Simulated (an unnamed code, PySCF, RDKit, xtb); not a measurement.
# InSiNH2F2: a search for the lowest isomer, part 3 of 3

Given the formula InSiNH2F2 and nothing else, which arrangement of the atoms is the most stable in the gas at 298.15 K, and what are its properties?

xtb, the unnamed code and PySCF; isolated molecules. Earlier steps stand in the parts before.

### 13 The ranking

Energies in kcal/mol from c775b; G adds the thermal terms to the CCSD(T)/def2-SVP + MP2/def2-TZVPP - MP2/def2-SVP energy. The columns left of the relaxed level are at the tight-binding geometries.

```csv
label,SMILES,spin,GFN2-xTB,HF/STO-3G,r2SCAN-D4/def2-SVP,PBE0-D3(BJ)/def2-SVP,HF/def2-SVP,MP2/def2-SVP,CCSD(T)/def2-SVP + MP2/def2-TZVPP - MP2/def2-SVP,G,share at equilibrium,T1
c775b,F[SiH](F)[NH][In],singlet,0.0,0.0,0.0,0.0,0.0,0.0,0.0,0.0,100.0 %,0.013
c954a,[F][Si]1([F])[NH2][In]1 ‡,singlet,15.5,-17.6,13.0,12.5,20.6,17.4,24.6,27.0,< 0.1 %,0.013
```

‡ marks the bonded skeleton alone, with all bonds drawn single: no Lewis structure was assigned that passes a check against the bond lengths.

Lowest found: c775b, `F[SiH](F)[NH][In]`, a singlet of point group C1. Bond lengths: In3–N4 2.169 Å, F1–Si5 1.621 Å, F2–Si5 1.642 Å, N4–Si5 1.677 Å, Si5–H6 1.481 Å, N4–H7 1.017 Å. Angles: In3–N4–Si5 114.8°, F1–Si5–F2 104.9°, F1–Si5–N4 115.8°, F2–Si5–N4 101.7°, In3–N4–H7 124.0°, Si5–N4–H7 121.2°, F1–Si5–H6 105.2°, F2–Si5–H6 107.7°, N4–Si5–H6 120.2°.

```xyz
7

F    -1.7100   -3.4946   -0.5937
F    -1.3898   -1.5574   -2.2768
In    1.5210   -1.5400   -2.7142
N     0.6556   -2.0186   -0.7836
Si   -1.0214   -2.0359   -0.7496
H    -1.7573   -1.1577    0.1883
H     1.2014   -2.2579    0.0399
```

### 14 Density, orbitals and dipole (PBE0/def2-TZVPD)

Contents of input.yaml:

```yaml
basis:
  gaussian: {orbitals: def2-TZVPD}
crystal:
  periodic: [false, false, false]
  atoms:
    - symbol: F
      position_ang: [-1.710013, -3.494581, -0.593741]
    - symbol: F
      position_ang: [-1.389813, -1.557428, -2.276814]
    - symbol: In
      position_ang: [1.520979, -1.540011, -2.714196]
    - symbol: N
      position_ang: [0.655616, -2.018639, -0.783564]
    - symbol: Si
      position_ang: [-1.021412, -2.035856, -0.749621]
    - symbol: H
      position_ang: [-1.757319, -1.157696, 0.188319]
    - symbol: H
      position_ang: [1.201438, -2.257875, 0.039949]
hamiltonian: {xc: pbe0}
output: {forces: true, orbitals: {seedname: orbitals}}
```

Started as:

```console
$ dft run input.yaml --threads 1 --pin off --max-ram 2610MiB --events-out events.jsonl --progress --plain --runs-dir runs
```

Log (excerpt; [...] marks lines left out):

```text
Warning: RAYON_NUM_THREADS=1 ignored (pool sized by the plan → 1); use --threads N
Functional definition: PBE0
  name "PBE0"
[...]
1484 factors; their error is unknown
[...]
mean field -20006.47193283 eV, -735.2242826576 hartree, gradient 3.3e-5 eV, S^2 0.000000; 0 other end points of the search recorded, 0 dependent functions left out
[...]
reference -20006.47197866 eV, -735.2242843420 hartree; 31, 31 occupied and 203, 203 virtual orbitals, 1484 factors
[...]
Atom 2 at     1.520979    -1.540011    -2.714196 Å, force    -0.020175    -0.038670     0.162688 eV/Å
Atom 3 at     0.655616    -2.018639    -0.783564 Å, force    -0.252272    -0.009784     0.084569 eV/Å
Atom 4 at    -1.021412    -2.035856    -0.749621 Å, force    -0.066590    -0.474539    -0.591054 eV/Å
Atom 5 at    -1.757319    -1.157696     0.188319 Å, force     0.059695    -0.076052    -0.083132 eV/Å
Atom 6 at     1.201438    -2.257875     0.039949 Å, force    -0.153338     0.061718    -0.232216 eV/Å
Dipole moment:     0.638319     0.227806    -0.012557 e Å
```

Run time: 20 s. Hardware: 1 thread of Arm Neoverse V2, shared host; peak memory 0.68 GiB.

### 15 Frequencies after a tight-binding relaxation (GFN2-xTB)

Contents of start.xyz:

```xyz
7
c775b
F     -1.710013    -3.494581    -0.593741
F     -1.389813    -1.557428    -2.276814
In     1.520979    -1.540011    -2.714196
N      0.655616    -2.018639    -0.783564
Si    -1.021412    -2.035856    -0.749621
H     -1.757319    -1.157696     0.188319
H      1.201438    -2.257875     0.039949
```

Started as:

```console
$ xtb start.xyz --gfn 2 --ohess tight
```

Log (excerpt; [...] marks lines left out):

```text
[...]
         ::                     SUMMARY                     ::
         :::::::::::::::::::::::::::::::::::::::::::::::::::::
         :: total energy             -16.560218964126 Eh    ::
         :: gradient norm              0.000079218653 Eh/a0 ::
         :: HOMO-LUMO gap              4.699392837989 eV    ::
         ::.................................................::
         :: SCC energy               -16.632401499135 Eh    ::
         :: -> isotropic ES            0.068890136760 Eh    ::
         :: -> anisotropic ES          0.001435123970 Eh    ::
         :: -> anisotropic XC         -0.003726416203 Eh    ::
         :: -> dispersion             -0.004777341950 Eh    ::
         :: repulsion energy           0.072182535009 Eh    ::
         :: add. restraining           0.000000000000 Eh    ::
         :: total charge              -0.000000000000 e     ::
         :::::::::::::::::::::::::::::::::::::::::::::::::::::
[...]
          | TOTAL ENERGY              -16.560218964126 Eh   |
          | TOTAL ENTHALPY            -16.524217077541 Eh   |
          | TOTAL FREE ENERGY         -16.565272894702 Eh   |
          | GRADIENT NORM               0.000079137035 Eh/α |
[...]
```

### 16 Electronic excitations (TD-B3LYP/def2-SVPD)

An in-house driver calls PySCF's response routines at TD-B3LYP/def2-SVPD; it has no typed input.

Log:

```text
coarse grid: 35168 points
cycle   1  E = -734.3744289351  dE = -2.004e+01  |g| = 1.947e+00  |ddm| = 1.662e+01
cycle   2  E = -733.2660836839  dE =  1.108e+00  |g| = 2.821e+00  |ddm| = 1.486e+01
cycle   3  E = -735.2549880242  dE = -1.989e+00  |g| = 2.601e-01  |ddm| = 4.450e+00
cycle   4  E = -735.2683147308  dE = -1.333e-02  |g| = 2.246e-01  |ddm| = 7.479e-01
cycle   5  E = -735.2765952328  dE = -8.281e-03  |g| = 6.694e-02  |ddm| = 2.563e-01
cycle   6  E = -735.2775025325  dE = -9.073e-04  |g| = 1.180e-02  |ddm| = 8.463e-02
cycle   7  E = -735.2775257215  dE = -2.319e-05  |g| = 6.888e-03  |ddm| = 2.002e-02
cycle   8  E = -735.2775345572  dE = -8.836e-06  |g| = 1.571e-03  |ddm| = 7.215e-03
final grid: 70920 points
cycle   9  E = -735.2776026046  dE =  1.505e-06  |g| = 3.087e-03  |ddm| = 5.693e-03
cycle  10  E = -735.2775957243  dE =  6.880e-06  |g| = 6.293e-03  |ddm| = 8.940e-03
cycle  11  E = -735.2776047928  dE = -9.069e-06  |g| = 2.990e-04  |ddm| = 5.766e-03
cycle  12  E = -735.2776048126  dE = -1.983e-08  |g| = 6.502e-05  |ddm| = 3.864e-04
cycle  13  E = -735.2776048134  dE = -7.542e-10  |g| = 5.249e-06  |ddm| = 6.967e-05
converged SCF energy = -735.2776048134

Static polarisability (au): isotropic 74.264, principal 63.289 65.140 94.364

Singlet excitations
state   eV       nm        f      main configurations
  1   4.4732    277.2   0.03636   H->L 0.50, H-1->L 0.47
  2   4.6023    269.4   0.11013   H->L+1 0.93
  3   4.6236    268.2   0.07650   H-1->L 0.49, H->L 0.46
  4   4.9348    251.2   0.03313   H-1->L+1 0.93
  5   6.2432    198.6   0.11800   H-1->L+2 0.74, H->L+2 0.22
  6   6.3755    194.5   0.59850   H->L+2 0.46, H->L+3 0.35, H-1->L+2 0.13
  7   6.4274    192.9   0.06515   H->L+3 0.63, H->L+2 0.25, H-1->L+2 0.09
  8   6.7736    183.0   0.02829   H-1->L+3 0.92

Triplet excitations (Tamm-Dancoff, eV): 3.4668 3.4991 4.3072
```

The roots found:

| excited state | energy (eV) | strength |
| --- | --- | --- |
| 1 | 4.473 | 0.0364 |
| 2 | 4.602 | 0.1101 |
| 3 | 4.624 | 0.0765 |
| 4 | 4.935 | 0.0331 |
| 5 | 6.243 | 0.1180 |
| 6 | 6.375 | 0.5985 |
| 7 | 6.427 | 0.0651 |
| 8 | 6.774 | 0.0283 |

### 17 The cation at the same geometry (PBE0/def2-TZVPD)

Contents of input.yaml:

```yaml
basis:
  gaussian: {orbitals: def2-TZVPD}
crystal:
  periodic: [false, false, false]
  atoms:
    - {symbol: F, position_ang: [-1.710013, -3.494581, -0.593741]}
    - {symbol: F, position_ang: [-1.389813, -1.557428, -2.276814]}
    - {symbol: In, position_ang: [1.520979, -1.540011, -2.714196]}
    - {symbol: N, position_ang: [0.655616, -2.018639, -0.783564]}
    - {symbol: Si, position_ang: [-1.021412, -2.035856, -0.749621]}
    - {symbol: H, position_ang: [-1.757319, -1.157696, 0.188319]}
    - {symbol: H, position_ang: [1.201438, -2.257875, 0.039949]}
total_charge: 1
magnetization: {spin_polarized: true, initial_magnetization: 1}
hamiltonian: {xc: {name: PBE0}}
```

Started as:

```console
$ dft run input.yaml --threads 1 --pin off --max-ram 2610MiB --events-out events.jsonl --progress --plain --runs-dir runs
```

Log (excerpt; [...] marks lines left out):

```text
Warning: RAYON_NUM_THREADS=1 ignored (pool sized by the plan → 1); use --threads N
Functional definition: PBE0
  name "PBE0"
[...]
1484 factors; their error is unknown
[...]
mean field -19997.46618359 eV, -734.8933274777 hartree, gradient 6.9e-6 eV, S^2 0.761739; 2 other end points of the search recorded, 0 dependent functions left out
reference -19997.46622649 eV, -734.8933290541 hartree; 31, 30 occupied and 203, 204 virtual orbitals, 1484 factors
Total energy: -19997.46622649 eV, -734.8933290541 hartree
```

It took 74 s on 1 thread of Arm Neoverse V2, shared host; peak memory 1.2 GiB.

Difference from the parent: 9.01 eV.

### 18 The anion at the same geometry (PBE0/def2-TZVPD)

input.yaml, as its differences from that of step 17:

```diff
@@ -12,4 +12,5 @@
     - {symbol: H, position_ang: [1.201438, -2.257875, 0.039949]}
-total_charge: 1
+total_charge: -1
 magnetization: {spin_polarized: true, initial_magnetization: 1}
-hamiltonian: {xc: {name: PBE0}}
+hamiltonian: {xc: pbe0}
+scf: {lower_state_search: off}
```

Started as:

```console
$ dft run input.yaml --threads 1 --pin off --max-ram 2610MiB --events-out events.jsonl --progress --plain --runs-dir runs
```

Log (excerpt; [...] marks lines left out):

```text
Warning: RAYON_NUM_THREADS=1 ignored (pool sized by the plan → 1); use --threads N
Functional definition: PBE0
  name "PBE0"
[...]
1484 factors; their error is unknown
[...]
mean field -20006.59194576 eV, -735.2286930516 hartree, gradient 2.7e-6 eV, S^2 0.753627; 0 other end points of the search recorded, 0 dependent functions left out
reference -20006.59198965 eV, -735.2286946646 hartree; 32, 31 occupied and 202, 203 virtual orbitals, 1484 factors
Total energy: -20006.59198965 eV, -735.2286946646 hartree
Checks for a lower state left out: stability, starts, cluster_reference, orbital_swaps, neighbouring_geometries, increment
```

Run time: 44 s. Hardware: 1 thread of Arm Neoverse V2, shared host; peak memory 0.83 GiB.

Parent less the species with the added electron: 0.12 eV.

### 19 The triplet at the same geometry (PBE0/def2-TZVPD)

Contents of input.yaml:

```yaml
basis:
  gaussian:
    orbitals: def2-TZVPD
crystal:
  periodic: [false, false, false]
  atoms:
    - {symbol: F, position_ang: [-1.710013, -3.494581, -0.593741]}
    - {symbol: F, position_ang: [-1.389813, -1.557428, -2.276814]}
    - {symbol: In, position_ang: [1.520979, -1.540011, -2.714196]}
    - {symbol: "N", position_ang: [0.655616, -2.018639, -0.783564]}
    - {symbol: Si, position_ang: [-1.021412, -2.035856, -0.749621]}
    - {symbol: H, position_ang: [-1.757319, -1.157696, 0.188319]}
    - {symbol: H, position_ang: [1.201438, -2.257875, 0.039949]}
magnetization:
  spin_polarized: true
  initial_magnetization: 2
hamiltonian:
  xc: {name: PBE0}
```

Started as:

```console
$ dft run input.yaml --threads 1 --pin off --max-ram 2610MiB --events-out events.jsonl --progress --plain --runs-dir runs
```

Log (excerpt; [...] marks lines left out):

```text
Warning: RAYON_NUM_THREADS=1 ignored (pool sized by the plan → 1); use --threads N
Functional definition: PBE0
  name "PBE0"
[...]
1484 factors; their error is unknown
[...]
mean field -20003.11660308 eV, -735.1009765638 hartree, gradient 5.5e-6 eV, S^2 2.004687; 5 other end points of the search recorded, 0 dependent functions left out
reference -20003.11665147 eV, -735.1009783420 hartree; 32, 30 occupied and 202, 204 virtual orbitals, 1484 factors
Total energy: -20003.11665147 eV, -735.1009783420 hartree
```

It took 2 min on 1 thread of Arm Neoverse V2, shared host; peak memory 1.2 GiB.

It lies 3.36 eV above the singlet.

### 20 What came out

This closing draws on all 3 parts.

```
                                                       quantity                                                                               value
                                         lowest structure found                                                      F[SiH](F)[NH][In], singlet, C1
                                                  next finalist                       [F][Si]1([F])[NH2][In]1 ‡, singlet, 27.0 kcal/mol higher in G
                      share at equilibrium, among the finalists                                                                             100.0 %
                                                         funnel  80 starts, 42 minima at GFN2-xTB, 9 screening runs, 3 rescued, 4 relaxed, 2 ranked
harmonic wavenumbers, lowest and highest (PBE0-D3(BJ)/def2-SVP)                                                                    65 and 3635 cm⁻¹
                            rotational constants, same geometry                                                       0.2043, 0.03186, 0.02983 cm⁻¹
                                dipole moment (PBE0/def2-TZVPD)                                                                              3.26 D
                                  HOMO energy (PBE0/def2-TZVPD)                                                                            -7.02 eV
                                  LUMO energy (PBE0/def2-TZVPD)                                                                            -1.57 eV
                                HOMO–LUMO gap (PBE0/def2-TZVPD)                                                                             5.46 eV
                         lowest excitation (TD-B3LYP/def2-SVPD)                                                                 4.47 eV (f = 0.036)
                   strongest of the states computed, same level                                                                 6.38 eV (f = 0.599)
            lowest triplet excitation, same level, Tamm-Dancoff                                                                             3.47 eV
                                     vertical ionisation energy                                                                             9.01 eV
                                     vertical electron affinity                                                                             0.12 eV
                                  vertical triplet less singlet                                                                            +3.36 eV
```

**Reading.** `F[SiH](F)[NH][In]` comes out lowest. The margin of 27.0 kcal/mol over the next finalist is beyond the usual error of the last level; it says nothing of structures that weren't ranked. GFN2-xTB, r2SCAN-D4/def2-SVP, PBE0-D3(BJ)/def2-SVP, HF/def2-SVP and MP2/def2-SVP already put its bonding pattern lowest among the structures in one piece; HF/STO-3G favours the singlet [F][Si]1([F])[NH2][In]1 ‡. Spin-orbit coupling, which matters for elements this heavy, is left out. Lowest found is not proven lowest: the search is finite, and each finalist counts with one conformer. Patterns outside the rules of the enumeration were met only by chance. The lowest isomer need not be the one that is made and kept in a bottle, which depends on barriers.

‡ marks the bonded skeleton alone, with all bonds drawn single: no Lewis structure was assigned that passes a check against the bond lengths.
